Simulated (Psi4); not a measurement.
# InHClF (SMILES [F][InH][Cl]) at wB97X-D/def2-TZVPPD (density fitting, core potential, sweep point 5)

Aim: the vertical ionisation energy of InHClF at wB97X-D/def2-TZVPPD (density fitting, core potential, sweep point 5), from 2 runs. 

The results are computed with Psi4 1.11.

## (1) The structure to begin with

The species is InHClF (4 atoms), meant as a singlet with charge 0. As SMILES, `[F][InH][Cl]`. The shape is that of a PBE0-D4/def2-TZVP optimisation.

Bond lengths: F1–In2 1.939 Å, In2–Cl3 2.305 Å, In2–H4 1.688 Å. Angles: F1–In2–Cl3 109.3°, F1–In2–H4 121.8°, Cl3–In2–H4 128.9°.

## (2) A single-point energy at wB97X-D/def2-TZVPPD (density fitting, core potential, sweep point 5)

The input, clfhin.py:

```python
import psi4

psi4.set_memory('1600 MB')
psi4.set_num_threads(1)
psi4.core.set_output_file('run.log', False)

mol = psi4.geometry("""
0 1
F     -1.569200    -0.190500     0.987800
In    -0.021100     0.130300    -0.135600
Cl     1.671100    -1.313100     0.468200
H     -0.025300     1.312800    -1.340700
symmetry c1
""")

psi4.set_options({
    'basis': 'def2-TZVPPD',
    'puream': True,
    'scf_type': 'df',
    'dft_radial_points': 99,
    'dft_spherical_points': 590,
})

result, w = psi4.energy("wb97x-d", molecule=mol, return_wfn=True)
print(f'wb97x-d energy: {result:.10f} Eh')
```

Started as:

```console
$ python clfhin.py
```

run.log:

```text
[...]
    !!!  WARNING: ECP capability is in beta. Please check occupations closely.  !!!
[...]
  Running in c1 symmetry.
[...]
  Nuclear repulsion =  167.456036724742745
[...]
  Multiplicity = 1
[...]
  Nalpha       = 24
  Nbeta        = 24
[...]
    Number of basis functions: 164
[...]
   @DF-RKS iter   1:  -750.76618460741747   -1.23930e+00   4.49773e-03 DIIS/ADIIS
[...]
   @DF-RKS iter   8:  -750.94427408066076   -1.10327e-07   8.77752e-07 DIIS
[...]
    Orbital Energies [Eh]
    ---------------------
    Doubly Occupied:
       1A   -101.687436     2A    -24.751188     3A     -9.573119
       4A     -7.316893     5A     -7.312545     6A     -7.311835
       7A     -4.830264     8A     -3.235813     9A     -3.224537
      10A     -3.222466    11A     -1.216547    12A     -0.938964
      13A     -0.906291    14A     -0.905328    15A     -0.903259
      16A     -0.897577    17A     -0.867381    18A     -0.554900
      19A     -0.474978    20A     -0.466261    21A     -0.465759
      22A     -0.427937    23A     -0.414000    24A     -0.404649
[...]
  @DF-RKS Final Energy:  -750.94427408066076
   => Energetics <=
    Nuclear Repulsion Energy =            167.4560367247427450
    One-Electron Energy =               -1445.1142646963824063
    Two-Electron Energy =                 566.5973363656908077
    DFT Exchange-Correlation Energy =     -39.8827910464413975
    Empirical Dispersion Energy =          -0.0005914282704622
    VV10 Nonlocal Energy =                  0.0000000000000000
    Total Energy =                       -750.9442740806607617
[...]
 Multipole Moments:
 ------------------------------------------------------------------------------------
     Multipole            Electronic (a.u.)      Nuclear  (a.u.)        Total (a.u.)
 ------------------------------------------------------------------------------------
 L = 1.  Multiply by 2.5417464519 to convert [e a0] to [Debye]
 Dipole X            :        -11.9028307           12.1355868            0.2327561
 Dipole Y            :         20.7889475          -20.0226066            0.7663409
 Dipole Z            :        -15.1069690           14.2048263           -0.9021427
 Magnitude           :                                                    1.2063645
[...]
```

The script printed:

```text
wb97x-d energy: -750.9442740807 Eh
```

It took 14 s on 1 thread of Intel Xeon Platinum 8375C at 2.90GHz (Ice Lake), shared host; peak memory 1.3 GiB.

## (3) The doublet cation at the same level

The input, run.py:

```python
import psi4

psi4.set_memory(1600000000)
psi4.set_num_threads(1)
psi4.set_output_file('psi4.out', False)

m = psi4.geometry("""
1 2
F     -1.569200    -0.190500     0.987800
In    -0.021100     0.130300    -0.135600
Cl     1.671100    -1.313100     0.468200
H     -0.025300     1.312800    -1.340700
symmetry c1
""")

psi4.set_options({
    'basis': 'def2-TZVPPD',
    'reference': 'uks',
    'puream': True,
    'scf_type': 'df',
    'dft_radial_points': 99,
    'dft_spherical_points': 590,
    'maxiter': 150,
})

e = psi4.energy('wb97x-d')
print('E =', round(e, 9))
for k, v in sorted(psi4.core.scalar_variables().items()):
    print(f'{k:45s} {v:18.10f}')
```

Started as:

```console
$ python run.py
```

psi4.out:

```text
[...]
    !!!  WARNING: ECP capability is in beta. Please check occupations closely.  !!!
[...]
  Running in c1 symmetry.
[...]
  Nuclear repulsion =  167.456036724742745
[...]
  Multiplicity = 2
[...]
  Nalpha       = 24
  Nbeta        = 23
[...]
    Number of basis functions: 164
[...]
   @DF-UKS iter   1:  -750.35110438424226   -8.24223e-01   4.18970e-03 DIIS/ADIIS
[...]
   @DF-UKS iter  16:  -750.51651937161671   -2.14110e-07   4.10959e-07 DIIS
[...]
   @S^2 Observed:                7.570968348E-01
[...]
    Orbital Energies [Eh]
    ---------------------
    Alpha Occupied:
       1A   -102.031362     2A    -24.960163     3A     -9.913065
       4A     -7.667160     5A     -7.651675     6A     -7.647914
       7A     -5.061851     8A     -3.464602     9A     -3.458856
      10A     -3.453379    11A     -1.420638    12A     -1.244510
      13A     -1.138386    14A     -1.136108    15A     -1.130724
      16A     -1.130002    17A     -1.119991    18A     -0.798525
      19A     -0.756124    20A     -0.714119    21A     -0.712344
      22A     -0.671962    23A     -0.661704    24A     -0.650801
    Alpha Virtual:
      25A     -0.226242    26A     -0.204851    27A     -0.130096
[...]
  @DF-UKS Final Energy:  -750.51651937161671
   => Energetics <=
    Nuclear Repulsion Energy =            167.4560367247427450
    One-Electron Energy =               -1432.7194579172005433
    Two-Electron Energy =                 554.4461125624812894
    DFT Exchange-Correlation Energy =     -39.6986193133697185
    Empirical Dispersion Energy =          -0.0005914282704622
    VV10 Nonlocal Energy =                  0.0000000000000000
    Total Energy =                       -750.5165193716167096
[...]
 Multipole Moments:
 ------------------------------------------------------------------------------------
     Multipole            Electronic (a.u.)      Nuclear  (a.u.)        Total (a.u.)
 ------------------------------------------------------------------------------------
 L = 1.  Multiply by 2.5417464519 to convert [e a0] to [Debye]
 Dipole X            :        -10.5531908           12.1355868            1.5823961
 Dipole Y            :         19.9580568          -20.0226066           -0.0645498
 Dipole Z            :        -14.9526829           14.2048263           -0.7478566
 Magnitude           :                                                    1.7514090
[...]
```

On the terminal:

```text
E = -750.516519372
CURRENT ENERGY                                   -750.5165193716
CURRENT REFERENCE ENERGY                         -750.5165193716
DD SOLVATION ENERGY                                 0.0000000000
DFT FUNCTIONAL TOTAL ENERGY                      -750.5159279433
DFT TOTAL ENERGY                                 -750.5165193716
DFT VV10 ENERGY                                     0.0000000000
DFT XC ENERGY                                     -39.6986193134
DISPERSION CORRECTION ENERGY                       -0.0005914283
GRID ELECTRONS ALPHA                               24.0000017232
GRID ELECTRONS BETA                                23.0000017755
GRID ELECTRONS TOTAL                               47.0000034987
NUCLEAR REPULSION ENERGY                          167.4560367247
ONE-ELECTRON ENERGY                             -1432.7194579172
PCM POLARIZATION ENERGY                             0.0000000000
PE ENERGY                                           0.0000000000
SCF ITERATION ENERGY                             -750.5165193716
SCF ITERATIONS                                     16.0000000000
SCF TOTAL ENERGY                                 -750.5165193716
TWO-ELECTRON ENERGY                               554.4461125625
WB97X-D DISPERSION CORRECTION ENERGY               -0.0005914283
XC GRID RADIAL POINTS                              99.0000000000
XC GRID SPHERICAL POINTS                          590.0000000000
XC GRID TOTAL POINTS                           226479.0000000000
```

Run time: 30 s. Hardware: 1 thread of Intel Xeon Platinum 8375C at 2.90GHz (Ice Lake), shared host; peak memory 1.3 GiB.

## (4) Outcome

At wB97X-D/def2-TZVPPD (density fitting, core potential, sweep point 5):

| quantity | value |
| --- | --- |
| singlet InHClF: total energy | -750.94427 Eh |
| singlet InHClF: dipole moment | 3.07 D |
| singlet InHClF: HOMO energy | -11.01 eV |
| singlet InHClF: LUMO energy | -0.31 eV |
| singlet InHClF: HOMO–LUMO gap | 10.70 eV |
| singlet InHClF: dispersion energy | -1.55 kJ/mol |
| doublet cation: total energy | -750.51652 Eh |
| doublet cation: HOMO energy (highest over α and β) | -17.37 eV |
| doublet cation: LUMO energy (lowest over α and β) | -12.25 eV |
| doublet cation: dispersion energy | -1.55 kJ/mol |
| doublet cation: ⟨S²⟩ | 0.757 |
| vertical ionisation energy (to the doublet cation) | 11.640 eV |

In words: Removing an electron at fixed nuclei costs 11.64 eV (268 kcal/mol). The negative HOMO energy of the first species, 11.01 eV, lies 0.63 eV below that difference.
